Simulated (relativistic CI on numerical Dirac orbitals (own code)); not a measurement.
# Nb⁺: one ion under different settings

Aim: see what numerical and physical settings do to the SCF, the total energy and the lowest levels of Nb⁺.

Method: Dirac-Coulomb-Breit CI, KLI orbitals optimised for each configuration, model QED (radiative potential, 1s self-energy scaled to tabulated hydrogen-like ionisation energies), numerical settings as typed. Code: relativistic CI on numerical Dirac orbitals (own code) version 3.

**1. The system**

```
ion            : Nb⁺ (Nb II)
nuclear charge : 41
electrons      : 40
isotope        : A = 93
```

**2. Usual settings**

Input settings:

```ini
atom Nb  Z=41  charge=1  electrons=40
nucleus A=93  rms_radius_fm=4.3240
hamiltonian dirac-coulomb  breit=on  qed=on  c_scale=1
orbitals kli  potential=per-configuration
slater_scale 1
correlation none
mixing on
grid step=0.0125 r_max=100.6
scf mixing=0.4 start=green max_iterations=150 tolerance=2e-08 node_fill=0.05
configurations
  [Kr] 4d4
  [Kr] 4d3 5s
end
```

Command:

```
> python run_levels.py task.json out
```

The settings of every run stand in task.json; they run in order.

The program writes no log. Results of the run, from its result record (rounded, main fields):

```text
{
  "status": "converged",
  "levels [i, E_cm, J2, conf, term, w_term, w_jj]": [
    [0, 0, 0, "4d4", "5D", 0.9914, 0.653],
    [1, 121.74237, 2, "4d4", "5D", 0.9941, 0.5499],
    [2, 351.29925, 4, "4d4", "5D", 0.997, 0.6736],
    [3, 670.76837, 6, "4d4", "5D", 0.9978, 0.4647],
    [4, 773.15429, 2, "4d3 5s", "5F", 0.997, 0.3778],
    [5, 1014.5277, 4, "4d3 5s", "5F", 0.9975, 0.5973],
    [6, 1065.2124, 8, "4d4", "5D", 0.9955, 0.4452],
    [7, 1371.1998, 6, "4d3 5s", "5F", 0.998, 0.5876],
    [8, 1835.0288, 8, "4d3 5s", "5F", 0.9978, 0.7288],
    [9, 2394.1214, 10, "4d3 5s", "5F", 0.9963, 0.4697],
    [10, 7644.9488, 0, "4d4", "3P", 0.6928, 0.3684],
    [11, 8163.7609, 2, "4d4", "3P", 0.6858, 0.2653],
    [12, 9131.3718, 4, "4d4", "3P", 0.6526, 0.2506],
    [13, 9352.1791, 4, "4d4", "3F", 0.5078, 0.2812],
    "... 16 more rows left out ..."
  ],
  "total_energy [Ha]": -3814.2974975,
  "n_levels_all": 72,
  "overlap": 2.51535e-12,
  "scf_iterations": [12, 16],
  "orbital_energies [Ha]": {"1s": -690.548, "2s": -96.8922, "2p1/2": -88.9154, "2p3/2": -85.4052, "3s": -16.5908, "3p1/2": -13.5858, "3p3/2": -13.0164, "3d3/2": -7.71681, "3d5/2": -7.61106, "4s": -2.51236, "4p1/2": -1.69374, "4p3/2": -1.61924, "4d3/2": -0.493688, "4d5/2": -0.48777},
  "configurations [conf, odd, states, E_av_Ha, breit_Ha, qed_Ha]": [
    ["4d4", 0, 210, -3817.932753, 2.231, 1.493],
    ["4d3 5s", 0, 240, -3817.932349, 2.231, 1.493]
  ],
  "scf_steps of the first configuration [iteration, E_Ha, residual, outer_eigenvalue_Ha]": [
    [1, -3810.451716, 1.57, -0.888],
    [2, -3817.327253, 0.449, -0.4858],
    [3, -3817.89423, 0.129, -0.4565],
    [4, -3817.93191, 0.0234, -0.5046],
    [5, -3817.93283, 0.0144, -0.4927],
    [6, -3817.932704, 0.000502, -0.4874],
    [7, -3817.932749, 0.000126, -0.4879],
    [8, -3817.932755, 2.86e-05, -0.4878],
    [9, -3817.932753, 2.25e-06, -0.4878],
    [10, -3817.932753, 1.55e-06, -0.4878],
    [11, -3817.932753, 4.42e-08, -0.4878],
    [12, -3817.932753, 3.33e-09, -0.4878]
  ]
}
```

It took 0.27 s on 1 thread of Neoverse-N1, shared host.

**3. Node fill 0.5**

The settings differ from step 2 so:

```diff
@@ -8,3 +8,3 @@
 grid step=0.0125 r_max=100.6
-scf mixing=0.4 start=green max_iterations=150 tolerance=2e-08 node_fill=0.05
+scf mixing=0.4 start=green max_iterations=150 tolerance=2e-08 node_fill=0.5
 configurations
```

Result record:

```text
{
  "status": "converged",
  "levels [i, E_cm, J2, conf, term, w_term]": [
    [0, 0, 0, "4d4", "5D", 0.9855],
    [1, 150.18433, 2, "4d4", "5D", 0.9899],
    [2, 322.22892, 2, "4d3 5s", "5F", 0.9955],
    [3, 426.04863, 4, "4d4", "5D", 0.9941],
    [4, 599.43947, 4, "4d3 5s", "5F", 0.9953],
    [5, 799.67338, 6, "4d4", "5D", 0.9947],
    [6, 1007.7946, 6, "4d3 5s", "5F", 0.9953],
    [7, 1250.9212, 8, "4d4", "5D", 0.9913],
    "... 22 more rows left out ..."
  ],
  "total_energy [Ha]": -3814.2515813,
  "n_levels_all": 72,
  "overlap": 2.26693e-12,
  "scf_iterations": [11, 16],
  "orbital_energies [Ha]": {"1s": -688.722, "2s": -96.1508, "2p1/2": -88.0781, "2p3/2": -84.5917, "3s": -16.2974, "3p1/2": -13.2808, "3p3/2": -12.7175, "3d3/2": -7.41684, "3d5/2": -7.31359, "4s": -2.44756, "4p1/2": -1.63689, "4p3/2": -1.56527, "4d3/2": -0.46176, "4d5/2": -0.456326},
  "configurations [conf, odd, states, E_av_Ha, breit_Ha, qed_Ha]": [
    ["4d4", 0, 210, -3817.87651, 2.219, 1.491],
    ["4d3 5s", 0, 240, -3817.876444, 2.22, 1.491]
  ],
  "scf_steps of the first configuration [iteration, E_Ha, residual, outer_eigenvalue_Ha]": [
    [1, -3810.451716, 1.72, -0.888],
    [2, -3817.524424, 0.488, -0.4546],
    [3, -3817.864238, 0.143, -0.4269],
    [4, -3817.886966, 0.0274, -0.4758],
    [5, -3817.8788, 0.0171, -0.4634],
    [6, -3817.87646, 0.00053, -0.4562],
    [7, -3817.876401, 0.000324, -0.4563],
    [8, -3817.876527, 3.04e-05, -0.4563],
    [9, -3817.876507, 4.24e-06, -0.4563],
    [10, -3817.876509, 2.35e-06, -0.4563],
    [11, -3817.87651, 1.03e-08, -0.4563]
  ]
}
```

It took 0.26 s on 1 thread of Neoverse-N1, shared host.

**4. Speed-of-light factor 0.8, tolerance 0.0001**

Input settings:

```ini
atom Nb  Z=41  charge=1  electrons=40
nucleus A=93  rms_radius_fm=4.3240
hamiltonian dirac-coulomb  breit=on  qed=on  c_scale=0.8
orbitals kli  potential=per-configuration
slater_scale 1
correlation none
mixing on
grid step=0.0125 r_max=100.6
scf mixing=0.4 start=green max_iterations=150 tolerance=0.0001 node_fill=0.05
configurations
  [Kr] 4d4
  [Kr] 4d3 5s
end
```

Result record:

```text
{
  "status": "converged",
  "levels [i, E_cm, J2, conf, term, w_term]": [
    [0, 0, 2, "4d3 5s", "5F", 0.9937],
    [1, 368.50536, 4, "4d3 5s", "5F", 0.9949],
    [2, 910.43385, 6, "4d3 5s", "5F", 0.9962],
    [3, 1606.9728, 8, "4d3 5s", "5F", 0.9959],
    [4, 2364.6401, 0, "4d4", "5D", 0.9735],
    [5, 2431.7607, 10, "4d3 5s", "5F", 0.9917],
    [6, 2572.5048, 2, "4d4", "5D", 0.9834],
    [7, 2941.7535, 4, "4d4", "5D", 0.9928],
    "... 22 more rows left out ..."
  ],
  "total_energy [Ha]": -3851.803699,
  "n_levels_all": 72,
  "overlap": 2.49548e-12,
  "scf_iterations": [8, 12],
  "orbital_energies [Ha]": {"1s": -700.265, "2s": -99.1904, "2p1/2": -90.9508, "2p3/2": -85.2908, "3s": -17.0124, "3p1/2": -13.927, "3p3/2": -13.0054, "3d3/2": -7.67923, "3d5/2": -7.51467, "4s": -2.57813, "4p1/2": -1.73749, "4p3/2": -1.61693, "4d3/2": -0.491074, "4d5/2": -0.481978},
  "configurations [conf, odd, states, E_av_Ha, breit_Ha, qed_Ha]": [
    ["4d4", 0, 210, -3856.985379, 3.537, 1.745],
    ["4d3 5s", 0, 240, -3856.997643, 3.538, 1.745]
  ],
  "scf_steps of the first configuration [iteration, E_Ha, residual, outer_eigenvalue_Ha]": [
    [1, -3848.590439, 1.64, -0.8926],
    [2, -3856.287298, 0.487, -0.4779],
    [3, -3856.938791, 0.142, -0.4496],
    [4, -3856.984182, 0.0254, -0.4998],
    [5, -3856.985323, 0.0157, -0.4873],
    [6, -3856.985325, 0.000556, -0.4815],
    [7, -3856.98537, 0.000173, -0.482],
    [8, -3856.985379, 3.52e-05, -0.482]
  ]
}
```

Wall time 0.23 s (1 thread of Neoverse-N1, shared host).

With a scaled speed of light this is not the real ion; the QED potentials keep the true α and change only through the orbitals.

**5. Breit term off, QED terms off, grid step 0.03**

Input settings:

```ini
atom Nb  Z=41  charge=1  electrons=40
nucleus A=93  rms_radius_fm=4.3240
hamiltonian dirac-coulomb  breit=off  qed=off  c_scale=1
orbitals kli  potential=per-configuration
slater_scale 1
correlation none
mixing on
grid step=0.03 r_max=100.6
scf mixing=0.4 start=green max_iterations=150 tolerance=2e-08 node_fill=0.05
configurations
  [Kr] 4d4
  [Kr] 4d3 5s
end
```

Result record:

```text
{
  "status": "converged",
  "levels [i, E_cm, J2, conf, term, w_term]": [
    [0, 0, 0, "4d4", "5D", 0.9903],
    [1, 130.44519, 2, "4d4", "5D", 0.9933],
    [2, 375.43062, 4, "4d4", "5D", 0.9965],
    [3, 593.06215, 2, "4d3 5s", "5F", 0.9967],
    [4, 714.91058, 6, "4d4", "5D", 0.9974],
    [5, 848.75077, 4, "4d3 5s", "5F", 0.9971],
    [6, 1132.6634, 8, "4d4", "5D", 0.9947],
    [7, 1226.6096, 6, "4d3 5s", "5F", 0.9975],
    "... 22 more rows left out ..."
  ],
  "total_energy [Ha]": -3818.0209649,
  "n_levels_all": 72,
  "overlap": 1.09644e-09,
  "scf_iterations": [12, 16],
  "orbital_energies [Ha]": {"1s": -690.548, "2s": -96.8922, "2p1/2": -88.9154, "2p3/2": -85.4052, "3s": -16.5908, "3p1/2": -13.5858, "3p3/2": -13.0164, "3d3/2": -7.71681, "3d5/2": -7.61106, "4s": -2.51235, "4p1/2": -1.69374, "4p3/2": -1.61924, "4d3/2": -0.493688, "4d5/2": -0.487769},
  "configurations [conf, odd, states, E_av_Ha, breit_Ha, qed_Ha]": [
    ["4d4", 0, 210, -3817.932499, 0, 0],
    ["4d3 5s", 0, 240, -3817.932094, 0, 0]
  ],
  "scf_steps of the first configuration [iteration, E_Ha, residual, outer_eigenvalue_Ha]": [
    [1, -3810.451467, 1.57, -0.888],
    [2, -3817.326999, 0.449, -0.4858],
    [3, -3817.893976, 0.129, -0.4564],
    [4, -3817.931655, 0.0234, -0.5046],
    [5, -3817.932575, 0.0144, -0.4927],
    [6, -3817.932449, 0.000502, -0.4874],
    [7, -3817.932493, 0.000135, -0.4879],
    [8, -3817.9325, 2.95e-05, -0.4878],
    [9, -3817.932499, 2.51e-06, -0.4878],
    [10, -3817.932499, 1.1e-06, -0.4878],
    [11, -3817.932499, 4.19e-08, -0.4878],
    [12, -3817.932499, 3.42e-09, -0.4878]
  ]
}
```

It took 0.098 s on 1 thread of Neoverse-N1, shared host.

**6. Speed-of-light factor 1.25**

Input settings:

```ini
atom Nb  Z=41  charge=1  electrons=40
nucleus A=93  rms_radius_fm=4.3240
hamiltonian dirac-coulomb  breit=on  qed=on  c_scale=1.25
orbitals kli  potential=per-configuration
slater_scale 1
correlation none
mixing on
grid step=0.0125 r_max=100.6
scf mixing=0.4 start=green max_iterations=150 tolerance=2e-08 node_fill=0.05
configurations
  [Kr] 4d4
  [Kr] 4d3 5s
end
```

Result record:

```text
{
  "status": "converged",
  "levels [i, E_cm, J2, conf, term, w_term]": [
    [0, 0, 0, "4d4", "5D", 0.9968],
    [1, 74.794255, 2, "4d4", "5D", 0.9977],
    [2, 219.65666, 4, "4d4", "5D", 0.9988],
    [3, 427.4181, 6, "4d4", "5D", 0.9992],
    [4, 690.75088, 8, "4d4", "5D", 0.9983],
    [5, 2734.2088, 2, "4d3 5s", "5F", 0.9987],
    [6, 2890.3985, 4, "4d3 5s", "5F", 0.9989],
    [7, 3122.1709, 6, "4d3 5s", "5F", 0.9992],
    "... 22 more rows left out ..."
  ],
  "total_energy [Ha]": -3791.3185231,
  "n_levels_all": 72,
  "overlap": 2.51245e-12,
  "scf_iterations": [11, 12],
  "orbital_energies [Ha]": {"1s": -684.597, "2s": -95.4934, "2p1/2": -87.6746, "2p3/2": -85.4716, "3s": -16.3347, "3p1/2": -13.3786, "3p3/2": -13.022, "3d3/2": -7.73968, "3d5/2": -7.67184, "4s": -2.47255, "4p1/2": -1.66729, "4p3/2": -1.62065, "4d3/2": -0.495406, "4d5/2": -0.491579},
  "configurations [conf, odd, states, E_av_Ha, breit_Ha, qed_Ha]": [
    ["4d4", 0, 210, -3793.986717, 1.415, 1.341],
    ["4d3 5s", 0, 240, -3793.978504, 1.415, 1.341]
  ],
  "scf_steps of the first configuration [iteration, E_Ha, residual, outer_eigenvalue_Ha]": [
    [1, -3787.043444, 1.52, -0.8851],
    [2, -3793.434641, 0.427, -0.4909],
    [3, -3793.952694, 0.121, -0.461],
    [4, -3793.986059, 0.0222, -0.5077],
    [5, -3793.986854, 0.0135, -0.4962],
    [6, -3793.986669, 0.000468, -0.4912],
    [7, -3793.986714, 0.000115, -0.4917],
    [8, -3793.986718, 2.49e-05, -0.4916],
    [9, -3793.986717, 1.81e-06, -0.4916],
    [10, -3793.986717, 1.46e-06, -0.4916],
    [11, -3793.986717, 1.96e-08, -0.4916]
  ]
}
```

Run time: 0.24 s. Hardware: 1 thread of Neoverse-N1, shared host.

A changed speed of light describes a fictitious ion. The QED potentials keep the true α.

**7. The runs side by side**

| setting | total energy less usual (Ha) | largest shift of a level among the lowest eight of both runs, same label and place (cm⁻¹) | SCF iterations | time | lowest level | kind of change |
| --- | --- | --- | --- | --- | --- | --- |
| usual | 0 | 0 | 28 | 0.27 s | 4d4 5D0 | - |
| node fill 0.5 | 0.0459 | 451 | 27 | 0.26 s | 4d4 5D0 | numerical |
| speed-of-light factor 0.8, tolerance 0.0001 | -37.5 | - | 20 | 0.23 s | 4d3 5s 5F1 | unphysical constant |
| Breit term off, QED terms off, grid step 0.03 | -3.72 | 180 | 28 | 0.098 s | 4d4 5D0 | model term |
| speed-of-light factor 1.25 | 23 | 1960 | 23 | 0.24 s | 4d4 5D0 | unphysical constant |

**8. Summary of results**

```
                    quantity          value
lowest level, usual settings        4d4 5D0
                total energy  -3814.2975 Ha
            first excitation     121.7 cm⁻¹
```

The lowest level changes under «speed-of-light factor 0.8, tolerance 0.0001». Among the runs whose levels can be followed, they move most under «speed-of-light factor 1.25» (unphysical constant), by up to 1960 cm⁻¹. Only the listed configurations are in the model. In a near-neutral ion this small CI can misplace whole configurations by 10,000 cm⁻¹ or more.
